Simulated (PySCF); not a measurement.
# C₈H₈S: a tour of settings, part 2 of 2

PySCF 2.14.0. Atoms count from 0.

**5. Spin-spin couplings: wB97X/def2-SVP**

The job: settings as JSON, then the geometry in Å.

```
{"job": {"kind": "j", "xc": "wB97X", "basis": "def2-SVP", "scf": {"guess": "sap"}, "grid": 4}, "charge": 0, "multiplicity": 1}
C     -2.576800    -0.556413    -0.489857
C     -1.684334     0.105923     0.507883
S     -2.351788     0.776801     1.845638
C     -0.249373     0.131938     0.274724
C      0.590841     0.858491     1.127376
C      1.953649     0.894171     0.920393
C      2.515055     0.199179    -0.139694
C      1.699310    -0.529363    -0.990952
C      0.333122    -0.561540    -0.793541
H     -3.615789    -0.436830    -0.193329
H     -2.436569    -0.122383    -1.479857
H     -2.353035    -1.621917    -0.551130
H      0.150723     1.397301     1.952924
H      2.582741     1.464713     1.587197
H      3.582255     0.224714    -0.302015
H      2.132391    -1.075927    -1.815845
H     -0.279398    -1.136829    -1.469827
```

With the program's defaults for keys left out, this is: wB97X/def2-SVP indirect spin-spin coupling, non-relativistic, gas phase.

The log of the run:

```text
final grid: 383224 points
cycle   1  E = -586.5009768558  dE =  1.100e+02  |g| = 1.148e+01  |ddm| = 1.030e+02
cycle   2  E = -392.1946110068  dE =  1.943e+02  |g| = 1.790e+01  |ddm| = 1.042e+02
cycle   3  E = -680.2355545409  dE = -2.880e+02  |g| = 7.503e+00  |ddm| = 3.003e+01
cycle   4  E = -687.7670443756  dE = -7.531e+00  |g| = 6.890e+00  |ddm| = 3.874e+01
cycle   5  E = -695.9545882275  dE = -8.188e+00  |g| = 4.617e+00  |ddm| = 3.451e+01
cycle   6  E = -706.5924884365  dE = -1.064e+01  |g| = 1.674e+00  |ddm| = 1.340e+01
cycle   7  E = -707.1761133907  dE = -5.836e-01  |g| = 9.126e-01  |ddm| = 2.949e+00
cycle   8  E = -707.3842605276  dE = -2.081e-01  |g| = 2.766e-01  |ddm| = 1.509e+00
cycle   9  E = -707.4080201293  dE = -2.376e-02  |g| = 9.250e-02  |ddm| = 4.107e-01
cycle  10  E = -707.4102834483  dE = -2.263e-03  |g| = 2.959e-02  |ddm| = 1.218e-01
cycle  11  E = -707.4105488740  dE = -2.654e-04  |g| = 1.239e-02  |ddm| = 4.642e-02
cycle  12  E = -707.4106055974  dE = -5.672e-05  |g| = 4.759e-03  |ddm| = 2.563e-02
cycle  13  E = -707.4106196802  dE = -1.408e-05  |g| = 1.419e-03  |ddm| = 1.753e-02
cycle  14  E = -707.4106209338  dE = -1.254e-06  |g| = 4.574e-04  |ddm| = 4.593e-03
cycle  15  E = -707.4106211187  dE = -1.849e-07  |g| = 2.375e-04  |ddm| = 1.295e-03
cycle  16  E = -707.4106211689  dE = -5.018e-08  |g| = 1.166e-04  |ddm| = 6.830e-04
cycle  17  E = -707.4106211876  dE = -1.870e-08  |g| = 4.525e-05  |ddm| = 5.115e-04
cycle  18  E = -707.4106211916  dE = -4.029e-09  |g| = 2.366e-05  |ddm| = 2.124e-04
cycle  19  E = -707.4106211932  dE = -1.616e-09  |g| = 1.518e-05  |ddm| = 1.539e-04
cycle  20  E = -707.4106211936  dE = -4.432e-10  |g| = 6.886e-06  |ddm| = 8.915e-05
converged SCF energy = -707.4106211936

Indirect spin-spin couplings (Hz)
  i      j    bonds     total        FC       PSO       DSO        SD
  0 C    9 H    1    167.781   166.401     0.619     0.762         -
  0 C   10 H    1    148.279   146.639     0.863     0.777         -
  0 C   11 H    1    147.415   145.745     0.889     0.780         -
  0 C   12 H    4     -0.857    -0.769     0.175    -0.263         -
  0 C   13 H    5      0.452     0.526     0.175    -0.249         -
  0 C   14 H    6     -0.291    -0.220     0.149    -0.220         -
  0 C   16 H    4      0.303     0.083    -0.179     0.399         -
  1 C    9 H    2     -6.991    -6.496    -0.527     0.032         -
  1 C   10 H    2    -15.060   -15.052    -0.057     0.048         -
  1 C   11 H    2    -17.043   -17.108     0.010     0.056         -
  1 C   12 H    3      6.805     6.958    -0.351     0.198         -
  1 C   13 H    4     -0.936    -0.860     0.169    -0.246         -
  1 C   14 H    5      2.512     2.598     0.177    -0.264         -
  1 C   15 H    4     -0.619    -0.566     0.179    -0.233         -
  1 C   16 H    3      5.763     5.733    -0.162     0.192         -
  2 S    9 H    3      0.800     1.511    -0.735     0.024         -
  2 S   10 H    3      3.223     3.660    -0.338    -0.099         -
  2 S   11 H    3      3.591     3.972    -0.292    -0.090         -
  2 S   12 H    4     -0.543    -0.901     0.254     0.105         -
  2 S   13 H    5      0.351     0.347     0.047    -0.043         -
  2 S   14 H    6     -0.675    -0.582    -0.026    -0.067         -
  2 S   15 H    5      0.326     0.385     0.015    -0.073         -
  2 S   16 H    4     -0.874    -0.675    -0.124    -0.075         -
  3 C    9 H    3      6.125     6.280     0.175    -0.331         -
  3 C   10 H    3      4.216     4.244    -0.164     0.136         -
  3 C   11 H    3      4.481     4.550    -0.163     0.095         -
  3 C   12 H    2     -3.916    -2.766    -1.073    -0.077         -
  3 C   13 H    3      8.427     8.667     0.172    -0.412         -
  3 C   14 H    4     -3.754    -3.653     0.265    -0.366         -
  3 C   15 H    3      8.404     8.666     0.151    -0.413         -
  3 C   16 H    2     -2.237    -1.048    -1.057    -0.132         -
  4 C    9 H    4      0.539     0.655     0.171    -0.287         -
  4 C   10 H    4     -2.388    -2.329     0.122    -0.180         -
  4 C   11 H    4     -2.882    -2.804     0.135    -0.213         -
  4 C   12 H    1    210.819   210.142    -0.409     1.085         -
  4 C   13 H    2     -0.794     0.546    -1.049    -0.291         -
  4 C   14 H    3      8.661     8.889     0.253    -0.480         -
  4 C   15 H    4     -3.293    -3.167     0.287    -0.413         -
  4 C   16 H    3      7.072     7.321     0.200    -0.449         -
  5 C    9 H    5      0.381     0.475     0.161    -0.254         -
  5 C   10 H    5      1.534     1.603     0.101    -0.170         -
  5 C   11 H    5      1.840     1.914     0.114    -0.188         -
  5 C   12 H    2     -1.948    -0.747    -0.935    -0.266         -
  5 C   13 H    1    208.620   207.838    -0.146     0.928         -
  5 C   14 H    2     -1.499    -0.238    -0.927    -0.334         -
  5 C   15 H    3      8.671     8.953     0.218    -0.500         -
  5 C   16 H    4     -2.970    -2.868     0.312    -0.414         -
  6 C   10 H    6     -1.891    -1.833     0.078    -0.137         -
  6 C   11 H    6     -2.297    -2.234     0.087    -0.151         -
  6 C   12 H    3      9.547     9.786     0.224    -0.463         -
  6 C   13 H    2     -1.036     0.224    -0.924    -0.335         -
  6 C   14 H    1    209.120   208.486    -0.264     0.898         -
  6 C   15 H    2     -1.516    -0.227    -0.955    -0.334         -
  6 C   16 H    3      8.838     9.087     0.225    -0.474         -
  7 C    9 H    5      0.218     0.296     0.178    -0.256         -
  7 C   10 H    5      1.582     1.587     0.063    -0.067         -
  7 C   11 H    5      1.963     1.973     0.067    -0.077         -
  7 C   12 H    4     -2.918    -2.847     0.334    -0.405         -
  7 C   13 H    3      8.538     8.819     0.220    -0.500         -
  7 C   14 H    2     -1.308    -0.033    -0.941    -0.335         -
  7 C   15 H    1    207.345   206.512    -0.093     0.926         -
  7 C   16 H    2     -2.399    -1.120    -1.013    -0.266         -
  8 C    9 H    4      1.964     2.036     0.186    -0.258         -
  8 C   10 H    4     -1.050    -1.085    -0.236     0.271         -
  8 C   11 H    4     -1.309    -1.333    -0.240     0.264         -
  8 C   12 H    3      7.185     7.429     0.198    -0.442         -
  8 C   13 H    4     -3.237    -3.107     0.287    -0.417         -
  8 C   14 H    3      9.015     9.266     0.234    -0.484         -
  8 C   15 H    2     -1.156     0.130    -0.988    -0.298         -
  8 C   16 H    1    202.144   201.374    -0.287     1.057         -
  9 H   10 H    2     -9.528    -9.181     2.025    -2.372         -
  9 H   11 H    2    -10.491   -10.175     2.008    -2.324         -
  9 H   12 H    5     -0.374     0.107     0.595    -1.076         -
  9 H   13 H    6     -0.334     0.007     0.627    -0.968         -
  9 H   14 H    7     -0.258     0.051     0.634    -0.943         -
  9 H   15 H    6     -0.252     0.004     0.650    -0.905         -
 10 H   11 H    2    -15.196   -14.927     1.988    -2.257         -
 10 H   12 H    5      0.317     0.632     0.641    -0.957         -
 10 H   13 H    6     -0.614    -0.323     0.582    -0.873         -
 10 H   14 H    7      0.290     0.528     0.496    -0.734         -
 10 H   15 H    6     -0.312    -0.263     0.222    -0.272         -
 10 H   16 H    5      1.233     0.472    -1.379     2.140         -
 11 H   12 H    5      0.395     0.758     0.718    -1.082         -
 11 H   13 H    6     -0.706    -0.399     0.614    -0.921         -
 11 H   14 H    7      0.412     0.657     0.514    -0.760         -
 11 H   15 H    6     -0.376    -0.333     0.218    -0.261         -
 11 H   16 H    5      1.356     0.523    -1.579     2.413         -
 12 H   13 H    3      5.372     5.431     0.100    -0.159         -
 12 H   14 H    4     -0.274     0.291     1.178    -1.743         -
 12 H   16 H    4      0.244     0.855     1.223    -1.834         -
 13 H   14 H    3      4.575     4.800     0.202    -0.428         -
 13 H   15 H    4     -0.198     0.442     1.218    -1.858         -
 14 H   15 H    3      4.662     4.897     0.184    -0.419         -
 14 H   16 H    4     -0.436     0.170     1.163    -1.770         -
 15 H   16 H    3      5.104     5.256     0.011    -0.163         -
```

Wall time 56 s (1 thread of AMD EPYC 9R14, shared host); peak memory 0.99 GiB.

A normal end doesn't make this result sound: the state lies near a triplet instability (lowest triplet Hessian root 0.036 Eh), which can inflate the couplings, so they are set aside. Its HOMO lies at -8.50 eV, against -6.28 eV in step 2 (PBE0/pcSseg-1), a different level, so the two don't compare directly.

**6. Nuclear shieldings: KT3/pcSseg-1**

Settings changed since step 5:

```diff
@@ -1,2 +1,2 @@
-{"job": {"kind": "j", "xc": "wB97X", "basis": "def2-SVP", "scf": {"guess": "sap"}, "grid": 4}, "charge": 0, "multiplicity": 1}
+{"job": {"kind": "nmr", "xc": "KT3", "basis": "pcSseg-1", "pop": true, "grid": 4, "scf": {"guess": "atom"}}, "charge": 0, "multiplicity": 1}
 C     -2.576800    -0.556413    -0.489857
```

With the program's defaults for keys left out, this is: GIAO KT3/pcSseg-1 NMR shielding, non-relativistic, gas phase.

The log of the run:

```text
final grid: 383224 points
cycle   1  E = -715.0419347005  dE =  2.743e+00  |g| = 1.567e+00  |ddm| = 5.333e+00
cycle   2  E = -713.5624213642  dE =  1.480e+00  |g| = 2.662e+00  |ddm| = 6.018e+00
cycle   3  E = -715.6973761231  dE = -2.135e+00  |g| = 4.421e-01  |ddm| = 5.438e+00
cycle   4  E = -715.6993299812  dE = -1.954e-03  |g| = 4.300e-01  |ddm| = 1.332e+00
cycle   5  E = -715.7520466104  dE = -5.272e-02  |g| = 1.330e-01  |ddm| = 5.894e-01
cycle   6  E = -715.7568949179  dE = -4.848e-03  |g| = 3.820e-02  |ddm| = 2.024e-01
cycle   7  E = -715.7573489969  dE = -4.541e-04  |g| = 1.592e-02  |ddm| = 7.151e-02
cycle   8  E = -715.7574174814  dE = -6.848e-05  |g| = 3.949e-03  |ddm| = 1.968e-02
cycle   9  E = -715.7574206492  dE = -3.168e-06  |g| = 2.207e-03  |ddm| = 7.498e-03
cycle  10  E = -715.7574220595  dE = -1.410e-06  |g| = 4.658e-04  |ddm| = 2.683e-03
cycle  11  E = -715.7574221024  dE = -4.286e-08  |g| = 2.948e-04  |ddm| = 1.039e-03
cycle  12  E = -715.7574221275  dE = -2.517e-08  |g| = 3.466e-05  |ddm| = 3.350e-04
cycle  13  E = -715.7574221279  dE = -3.195e-10  |g| = 1.216e-05  |ddm| = 7.786e-05
converged SCF energy = -715.7574221279

GIAO shielding tensors (ppm)
atom      isotropic    diamagn.    paramagn.     s11        s22        s33       span
  0 C      146.808     248.648    -101.840    129.258    132.238    178.928     49.670
  1 C      -44.497     256.555    -301.052   -191.685    -76.277    134.472    326.157
  2 S     -384.517    1060.155   -1444.672  -1628.328   -179.208    653.983   2282.311
  3 C       54.002     256.439    -202.437    -24.880     21.144    165.742    190.622
  4 C       59.103     249.918    -190.816    -43.265     46.408    174.166    217.431
  5 C       62.523     252.275    -189.752    -36.733     53.456    170.847    207.580
  6 C       57.255     252.604    -195.349    -49.099     48.415    172.449    221.548
  7 C       63.190     252.077    -188.887    -36.491     54.513    171.547    208.039
  8 C       67.251     252.545    -185.294    -14.153     45.315    170.590    184.743
  9 H       28.411      28.206       0.205     24.156     29.456     31.623      7.467
 10 H       28.425      30.120      -1.695     24.214     28.879     32.182      7.968
 11 H       28.360      29.738      -1.378     24.052     28.768     32.261      8.209
 12 H       22.934      33.165     -10.231     16.581     24.291     27.929     11.348
 13 H       24.366      30.316      -5.950     20.937     24.850     27.311      6.375
 14 H       24.292      30.014      -5.722     21.466     24.210     27.201      5.736
 15 H       24.432      30.922      -6.490     21.129     24.941     27.227      6.098
 16 H       23.948      34.914     -10.966     19.840     23.471     28.533      8.692
```

Wall time 63 s (1 thread of AMD EPYC 9R14, shared host); peak memory 0.81 GiB.

This run: δ C1 229.2, C3 130.7, C6 127.5, C5 121.9, H12 8.32, H14 7.47 ppm (means over like atoms).

**7. Comparing the runs: NMR shifts**

Shifts (ppm) of some atoms, chosen among heavy atoms and hydrogens apart, means over like atoms, with basis size and wall time:

```
          run     C1     C3     C6     C4     C5   H12   H14  functions  time
PBE0/pcSseg-1  254.5  142.6  140.0  134.1  133.5  8.70  7.84        200  32 s
 KT3/pcSseg-1  229.2  130.7  127.5  121.5  121.9  8.32  7.47        200  63 s
```

**8. Results**

What follows sums up all 2 parts.

| quantity | value |
| --- | --- |
| 13C shifts against TMS (PBE0/pcSseg-1, means over atoms taken as alike) | 254.5, 142.6, 140.0, 134.1, 133.5, 39.6 ppm |
| 1H shifts against TMS (PBE0/pcSseg-1, means over atoms taken as alike) | 8.70, 7.84, 7.70, 3.43 ppm |
| 33S shifts against CS2 (PBE0/pcSseg-1) | 986 ppm |
| potential on the surface of density 0.002 e/bohr³, 1st and 99th percentile | -1.10 V and 1.13 V |
| lowest singlet (PBE0/def2-SVPD) | 2.13 eV (581 nm), f = 0.000 |
| brightest single state of those computed | state 2, 4.08 eV, f = 0.212 |
| lowest triplet | 1.70 eV |
| range of the shift of C1 | 229.2 to 254.5 ppm |
| property runs in this session | 5, of which 0 failed and 2 gave unsound results |

**Reading.** Single values in the summary come from the first sound run of each kind (PBE0/pcSseg-1; PBE0/def2-SVPD), which need not be the best level. C1 (thiocarbonyl carbon) lies farthest downfield among carbon, at 254.5 ppm; the small n→π* gap of C=S deshields it strongly. At PBE0/pcSseg-1: The largest span, 2437 ppm, is at S2, where the paramagnetic term is -1540 ppm. NICS(1)zz of -26 ppm above the planar ring from C3 marks a diatropic (aromatic) ring current. At PBE0/pcSseg-1, counted by nearest atom on the grid, the HOMO lies on S2 80 %, the LUMO on S2 31 %; C1 28 %. The lowest singlet, at 2.13 eV, is HOMO→LUMO 0.99 and is dark; of the 6 states computed, the strongest absorption comes from state 2 at 4.08 eV. The lowest triplet lies 0.43 eV below the lowest singlet (triplets in Tamm-Dancoff, singlets in full TDDFT). Among the atoms with a shift in every run: Across the 2 runs the shift of C1 moves most, between 229.2 (KT3/pcSseg-1) and 254.5 ppm (PBE0/pcSseg-1).
